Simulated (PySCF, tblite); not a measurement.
**C4H13AsSi: geometry, infrared bands and NMR shifts**

Aim: predict the infrared bands and NMR shifts of C4H13AsSi (`CC[SiH2]C[AsH]C`).

Computed with tblite 0.8.0 and PySCF 2.14.0, with density-fitted response routines of our own, on a single molecule in the gas phase. Atoms are numbered from 0 throughout.

## 1. The molecule as given

19 atoms, charge 0, multiplicity 1; geometry from: force field or distance geometry start.

Bonds of the start (Å): C0–C1 1.51, C1–Si2 1.86, Si2–C3 1.85, C3–As4 1.96, As4–C5 1.96, C0–H6 1.12, C0–H7 1.12, C0–H8 1.12, C1–H9 1.13, C1–H10 1.11, Si2–H11 1.48, Si2–H12 1.47, C3–H13 1.12, C3–H14 1.11, As4–H15 1.57, C5–H16 1.11, C5–H17 1.10, C5–H18 1.12.

## 2. Relaxing the molecule with GFN2-xTB

The job: settings as JSON, then the geometry in Å.

```
{"job": {"kind": "relax", "xc": "GFN2-xTB", "basis": "xTB"}, "charge": 0, "multiplicity": 1}
C     -2.015800     1.298100    -0.137500
C     -1.936500    -0.183500     0.160900
Si    -0.960900    -1.101100    -1.127500
C      0.813500    -1.351800    -0.681100
As     1.384800    -0.359100     0.903800
C      2.640600     1.086700     0.506600
H     -2.794100     1.534800    -0.900400
H     -1.015800     1.727700    -0.395400
H     -2.288400     1.776700     0.839500
H     -1.485300    -0.271600     1.191800
H     -2.960900    -0.612100     0.244900
H     -1.038400    -0.421900    -2.444600
H     -1.617500    -2.406300    -1.290600
H      0.978300    -2.458000    -0.597700
H      1.394800    -1.027300    -1.568900
H      2.057100    -1.309500     1.954300
H      2.872300     1.197500    -0.570400
H      2.347300     2.062800     0.916200
H      3.615000     0.827200     1.003800
```

Command:

```sh
> OMP_NUM_THREADS=1 python probes_run.py task.json out
```

The driver reads the jobs from task.json and runs them one after another.

The program printed:

```text
step      E/eV     max force
  0    -522.89224    3.329
  1    -523.26713    2.215
  2    -523.45716    0.951
  3    -523.56221    0.868
  4    -523.64066    0.719
  5    -523.69458    0.794
  6    -523.75218    0.625
  7    -523.79724    0.476
  8    -523.83018    0.445
  9    -523.85159    0.427
 10    -523.86922    0.340
 11    -523.88464    0.387
 12    -523.89717    0.383
 13    -523.90885    0.315
 14    -523.92107    0.280
 15    -523.93214    0.234
 16    -523.93996    0.155
 17    -523.94469    0.152
 18    -523.94851    0.184
 19    -523.95283    0.186
 20    -523.95752    0.150
 21    -523.96201    0.152
 22    -523.96600    0.189
 23    -523.96959    0.210
 24    -523.97274    0.168
 25    -523.97545    0.105
 26    -523.97766    0.106
 27    -523.97945    0.116
 28    -523.98136    0.115
 29    -523.98407    0.117
 30    -523.98782    0.154
 31    -523.99170    0.157
 32    -523.99473    0.144
 33    -523.99709    0.114
 34    -523.99923    0.116
 35    -524.00190    0.165
 36    -524.00524    0.181
 37    -524.00894    0.142
 38    -524.01263    0.139
 39    -524.01623    0.140
 40    -524.01948    0.139
 41    -524.02197    0.122
 42    -524.02360    0.135
 43    -524.02433    0.198
 44    -524.02666    0.144
 45    -524.02884    0.085
 46    -524.03160    0.122
 47    -524.03515    0.214
 48    -524.04001    0.255
 49    -524.04564    0.203
 50    -524.05056    0.139
 51    -524.05363    0.165
 52    -524.05352    0.253
 53    -524.05857    0.160
 54    -524.06105    0.124
 55    -524.06563    0.122
 56    -524.06749    0.142
 57    -524.07140    0.175
 58    -524.07584    0.154
 59    -524.08232    0.110
 60    -524.08456    0.110
 61    -524.08639    0.110
 62    -524.08833    0.108
 63    -524.09117    0.116
 64    -524.09443    0.129
 65    -524.09669    0.128
 66    -524.09949    0.138
 67    -524.10292    0.141
 68    -524.10779    0.177
 69    -524.11431    0.180
 70    -524.11304    0.484
 71    -524.12568    0.148
 72    -524.12974    0.145
 73    -524.13583    0.258
 74    -524.13987    0.142
 75    -524.14325    0.126
 76    -524.14940    0.121
 77    -524.15036    0.108
 78    -524.15217    0.081
 79    -524.15365    0.075
 80    -524.15459    0.063
 81    -524.15522    0.055
 82    -524.15578    0.048
 83    -524.15628    0.048
 84    -524.15681    0.055
 85    -524.15745    0.068
 86    -524.15821    0.064
 87    -524.15906    0.068
 88    -524.15999    0.072
 89    -524.16091    0.070
 90    -524.16199    0.076
 91    -524.16318    0.104
 92    -524.16459    0.116
 93    -524.16611    0.113
 94    -524.16763    0.077
 95    -524.16886    0.065
 96    -524.16987    0.072
 97    -524.17092    0.065
 98    -524.17213    0.063
 99    -524.17328    0.077
100    -524.17435    0.088
101    -524.17529    0.065
102    -524.17656    0.055
103    -524.17741    0.064
104    -524.17861    0.072
105    -524.17951    0.068
106    -524.18054    0.069
107    -524.18188    0.082
108    -524.18377    0.114
109    -524.18582    0.116
110    -524.18812    0.131
111    -524.19048    0.104
112    -524.19277    0.111
113    -524.19450    0.095
114    -524.19663    0.103
115    -524.19837    0.104
116    -524.20005    0.100
117    -524.20163    0.082
118    -524.20281    0.068
119    -524.20355    0.052
120    -524.20412    0.052
121    -524.20453    0.056
122    -524.20478    0.033
123    -524.20491    0.041
124    -524.20504    0.025
125    -524.20515    0.026
126    -524.20533    0.029
127    -524.20547    0.034
128    -524.20563    0.028
129    -524.20572    0.016
130    -524.20577    0.016
131    -524.20581    0.014
132    -524.20586    0.020
133    -524.20596    0.026
134    -524.20611    0.031
135    -524.20628    0.034
136    -524.20643    0.025
137    -524.20656    0.024
138    -524.20670    0.025
139    -524.20685    0.024
140    -524.20699    0.026
141    -524.20710    0.020
142    -524.20720    0.023
143    -524.20730    0.024
144    -524.20743    0.020
145    -524.20752    0.022
146    -524.20758    0.019
147    -524.20762    0.016
148    -524.20766    0.013
149    -524.20770    0.013
150    -524.20775    0.017
151    -524.20780    0.021
152    -524.20785    0.020
153    -524.20790    0.015
154    -524.20796    0.019
155    -524.20805    0.024
156    -524.20819    0.037
157    -524.20841    0.040
158    -524.20865    0.037
159    -524.20886    0.033
160    -524.20900    0.023
161    -524.20914    0.025
162    -524.20930    0.033
163    -524.20944    0.028
164    -524.20953    0.016
165    -524.20957    0.014
166    -524.20959    0.019
167    -524.20962    0.013
168    -524.20965    0.011
169    -524.20966    0.010
```

Along the way: (not every step is listed)

```csv
step,energy from step 0 (eV),largest force (eV/Å)
0,0.0000,3.3291
1,-0.3749,2.2151
2,-0.5649,0.9508
3,-0.6700,0.8677
4,-0.7484,0.7191
5,-0.8023,0.7941
6,-0.8599,0.6254
7,-0.9050,0.4758
8,-0.9379,0.4453
23,-1.0774,0.2104
38,-1.1204,0.1395
53,-1.1663,0.1600
68,-1.2156,0.1768
83,-1.2640,0.0477
98,-1.2799,0.0629
113,-1.3023,0.0952
128,-1.3134,0.0279
143,-1.3151,0.0244
158,-1.3164,0.0365
164,-1.3173,0.0157
165,-1.3173,0.0144
166,-1.3174,0.0187
167,-1.3174,0.0132
168,-1.3174,0.0107
169,-1.3174,0.0100
```

Close pairs (by a distance rule), those that changed most:

```csv
bond,before (Å),after (Å),change (Å)
Si2–C3,1.847,1.900,+0.053
As4–H15,1.568,1.517,-0.052
C1–Si2,1.858,1.907,+0.049
C1–H9,1.129,1.093,-0.036
C5–H18,1.124,1.090,-0.034
C0–H8,1.122,1.089,-0.033
C3–H13,1.122,1.093,-0.029
C0–H6,1.115,1.088,-0.027
```

The next job starts from the end point, and lists it.

## 3. Infrared spectrum with GFN2-xTB

The job: settings as JSON, then the geometry in Å.

```
{"job": {"kind": "ir", "xc": "GFN2-xTB", "basis": "xTB"}, "charge": 0, "multiplicity": 1}
C     -1.839588     1.250000     0.416369
C     -2.070168    -0.197299    -0.002440
Si    -0.730248    -0.864811    -1.184369
C      0.755813    -1.502019    -0.186316
As     1.429764    -0.220774     1.166094
C      2.328487     1.011738    -0.078628
H     -1.839447     1.906116    -0.451422
H     -0.878704     1.352748     0.927055
H     -2.619998     1.587362     1.096669
H     -2.110966    -0.821434     0.893363
H     -3.046592    -0.274264    -0.482444
H     -0.320415     0.202725    -2.112879
H     -1.273288    -1.984364    -1.973426
H      0.462560    -2.413996     0.338988
H      1.568659    -1.768882    -0.863743
H      2.684601    -1.022967     1.451843
H      2.860469     0.467864    -0.857735
H      1.590463     1.661991    -0.548438
H      3.038793     1.639516     0.459160
```

The program printed:

```text
mode    cm-1     km/mol
  1      37.3      0.20
  2      56.2      0.61
  3     106.7      0.22
  4     107.4      0.41
  5     162.8      0.36
  6     186.0      0.38
  7     227.5      1.08
  8     249.7      0.40
  9     278.8      1.75
 10     450.1     24.89
 11     540.2     79.25
 12     573.9     60.56
 13     583.9      8.71
 14     649.0     50.12
 15     657.0     19.58
 16     674.5     41.50
 17     714.6     58.37
 18     724.9    105.96
 19     743.9    106.24
 20     789.2    233.78
 21     813.3    109.22
 22     830.0    193.95
 23     890.6     82.05
 24     979.9     25.36
 25    1008.4      9.34
 26    1020.9     12.49
 27    1075.4     10.85
 28    1105.4     20.48
 29    1240.6      3.62
 30    1290.6      3.50
 31    1312.1      1.64
 32    1408.8      0.77
 33    1433.7      4.68
 34    1460.3      0.70
 35    1465.8      3.05
 36    1476.4      0.77
 37    1493.7      2.06
 38    1507.2      1.16
 39    1832.6    898.66
 40    2172.9    478.65
 41    2181.8    234.47
 42    2936.7     46.26
 43    2946.4     27.96
 44    2954.8     22.20
 45    2961.3     68.50
 46    2980.2     61.14
 47    2984.5     40.83
 48    2984.6     37.64
 49    2986.5     26.51
 50    3014.2     47.72
 51    3028.8     36.03
```

The strongest bands and the atoms that carry them (share of the mass-weighted mode):

```csv
cm⁻¹,km/mol,atoms
725,106.0,"C3 23 %, H12 12 %, H14 12 %"
744,106.2,"H11 18 %, H15 14 %, H10 14 %, H12 13 %"
789,233.8,"H11 43 %, H12 40 %"
813,109.2,"H18 31 %, H16 26 %, C5 13 %"
830,193.9,"H15 24 %, C3 23 %, Si2 18 %"
1833,898.7,H15 99 %
2173,478.6,"H11 60 %, H12 36 %"
2182,234.5,"H12 61 %, H11 37 %"
```

## 4. Shielding tensors: PBE0/pcSseg-1

The job, as its differences from that of step 3:

```diff
@@ -1,2 +1,2 @@
-{"job": {"kind": "ir", "xc": "GFN2-xTB", "basis": "xTB"}, "charge": 0, "multiplicity": 1}
+{"job": {"kind": "nmr", "xc": "PBE0", "basis": "pcSseg-1"}, "charge": 0, "multiplicity": 1}
 C     -1.839588     1.250000     0.416369
```

With the program's defaults for keys left out, this is: GIAO PBE0/pcSseg-1 NMR shielding, non-relativistic, gas phase.

The program printed:

```text
coarse grid: 66600 points
cycle   1  E = -2684.6846422733  dE = -6.885e-01  |g| = 8.218e-01  |ddm| = 3.834e+00
cycle   2  E = -2684.6545983406  dE =  3.004e-02  |g| = 7.638e-01  |ddm| = 9.458e-01
cycle   3  E = -2684.7522637481  dE = -9.767e-02  |g| = 1.302e-01  |ddm| = 6.641e-01
cycle   4  E = -2684.7564995844  dE = -4.236e-03  |g| = 3.263e-02  |ddm| = 1.546e-01
cycle   5  E = -2684.7567380812  dE = -2.385e-04  |g| = 8.083e-03  |ddm| = 3.409e-02
cycle   6  E = -2684.7567552831  dE = -1.720e-05  |g| = 1.841e-03  |ddm| = 9.271e-03
cycle   7  E = -2684.7567560536  dE = -7.706e-07  |g| = 5.242e-04  |ddm| = 2.153e-03
final grid: 139672 points
cycle   8  E = -2684.7566957461  dE = -1.825e-07  |g| = 6.534e-04  |ddm| = 3.919e-03
cycle   9  E = -2684.7566956760  dE =  7.008e-08  |g| = 8.527e-04  |ddm| = 1.408e-03
cycle  10  E = -2684.7566958460  dE = -1.699e-07  |g| = 6.741e-05  |ddm| = 7.769e-04
cycle  11  E = -2684.7566958471  dE = -1.120e-09  |g| = 1.601e-05  |ddm| = 8.338e-05
cycle  12  E = -2684.7566958471  dE = -5.321e-11  |g| = 3.686e-06  |ddm| = 2.141e-05
converged SCF energy = -2684.7566958471

GIAO shielding tensors (ppm)
atom      isotropic    diamagn.    paramagn.     s11        s22        s33       span
  0 C      171.759     248.168     -76.409    164.015    166.182    185.078     21.063
  1 C      179.951     252.187     -72.236    175.144    180.578    184.131      8.987
  2 Si     388.317     880.270    -491.953    353.335    379.866    431.751     78.416
  3 C      180.464     253.829     -73.365    165.585    186.632    189.174     23.589
  4 As    1557.952    2875.265   -1317.313   1446.932   1565.018   1661.904    214.972
  5 C      179.620     248.890     -69.270    164.836    183.315    190.710     25.874
  6 H       30.699      30.579       0.120     27.246     28.235     36.615      9.370
  7 H       30.018      31.548      -1.529     23.284     30.401     36.371     13.087
  8 H       30.264      28.696       1.568     25.127     27.361     38.305     13.178
  9 H       30.868      31.803      -0.935     27.673     28.904     36.026      8.354
 10 H       30.937      29.608       1.329     25.229     28.777     38.804     13.576
 11 H       27.680      30.509      -2.829     24.555     26.415     32.068      7.514
 12 H       27.268      29.426      -2.159     23.089     25.258     33.456     10.367
 13 H       31.073      31.364      -0.291     25.511     28.222     39.485     13.974
 14 H       30.638      31.580      -0.942     24.270     28.973     38.672     14.403
 15 H       27.663      30.232      -2.569     20.523     23.262     39.203     18.680
 16 H       30.469      30.222       0.246     25.273     27.901     38.232     12.959
 17 H       30.481      31.357      -0.876     25.011     29.579     36.853     11.842
 18 H       30.711      28.652       2.059     25.250     26.954     39.928     14.678
```

Run time: 68 s. Hardware: 1 thread of Arm Neoverse N1, shared host; peak memory 0.92 GiB.

The references, computed at this level on geometries of the same kind, shield at (ppm): 1H TMS 31.72, 13C TMS 186.9, 29Si TMS 349.2, 75As AsH3 1989. Their shielding less the atom's gives the shift. The references are single molecules in the gas phase. Shifts against hydride references such as AlH4− lie on their own scale. Atoms listed in one row are averaged.

```csv
atoms,environment,σ (ppm),δ (ppm)
C0,methyl carbon,171.8,15.2
C5,methyl carbon bonded to As,179.6,7.3
C1,sp3 CH2 bonded to Si,180.0,7.0
C3,sp3 CH2 bonded to As and Si,180.5,6.5
"H11, H12",hydrogen on a silicon bonded to 2 C,27.47,4.24
H15,hydrogen on an arsenic bonded to 2 C,27.66,4.05
"H6, H7, H8",hydrogen on a methyl carbon,30.33,1.39
"H16, H17, H18",hydrogen on a methyl carbon bonded to As,30.55,1.16
"H13, H14",hydrogen on an sp3 CH2 bonded to As and Si,30.86,0.86
"H9, H10",hydrogen on an sp3 CH2 bonded to Si,30.90,0.81
Si2,"silicon bonded to 2 C, 2 H",388.3,-39.2
As4,"arsenic bonded to 2 C, H",1558,431
```

Charges from the same density, by scheme (e):

```csv
atoms,Mulliken,IAO,Hirshfeld,ESP fit
C0,-0.30,-0.41,-0.12,-0.16
C1,-0.57,-0.53,-0.16,-0.19
Si2,0.67,0.75,0.33,0.42
C3,-0.66,-0.72,-0.22,-0.33
As4,0.01,0.37,0.19,-0.10
C5,-0.42,-0.61,-0.17,-0.21
```

Mayer bond orders: C0–C1 1.05, C1–Si2 0.91, Si2–C3 0.89, C3–As4 1.01, As4–C5 1.03.

## 5. What came out

| quantity | value |
| --- | --- |
| strongest single infrared mode (GFN2-xTB) | 1833 cm⁻¹, 899 km/mol |
| zero-point energy (GFN2-xTB) | 94.8 kcal/mol |
| 13C shifts against TMS (PBE0/pcSseg-1) | 15.2, 7.3, 7.0, 6.5 ppm |
| 1H shifts against TMS (PBE0/pcSseg-1, means over atoms taken as alike) | 4.24, 4.05, 1.39, 1.16, 0.86, 0.81 ppm |
| 29Si shifts against TMS (PBE0/pcSseg-1) | -39.2 ppm |
| 75As shifts against AsH3 (PBE0/pcSseg-1) | 431 ppm |

Relaxing lowered the energy by 1.317 eV in 169 steps; the close pair that moved most is Si2–C3, from 1.847 to 1.900 Å. No mode is imaginary among the 51: a minimum at this level. The strongest single mode, at 1833 cm⁻¹, moves mainly H15. GFN2-xTB is a fitted tight-binding method: band positions and strengths are rough. Its intensities can rank the bands wrongly. At PBE0/pcSseg-1: The largest span, 215 ppm, is at As4, where the paramagnetic term is -1317 ppm. Spin-orbit coupling is left out, which matters for shieldings and couplings at and beside the heavy atoms.
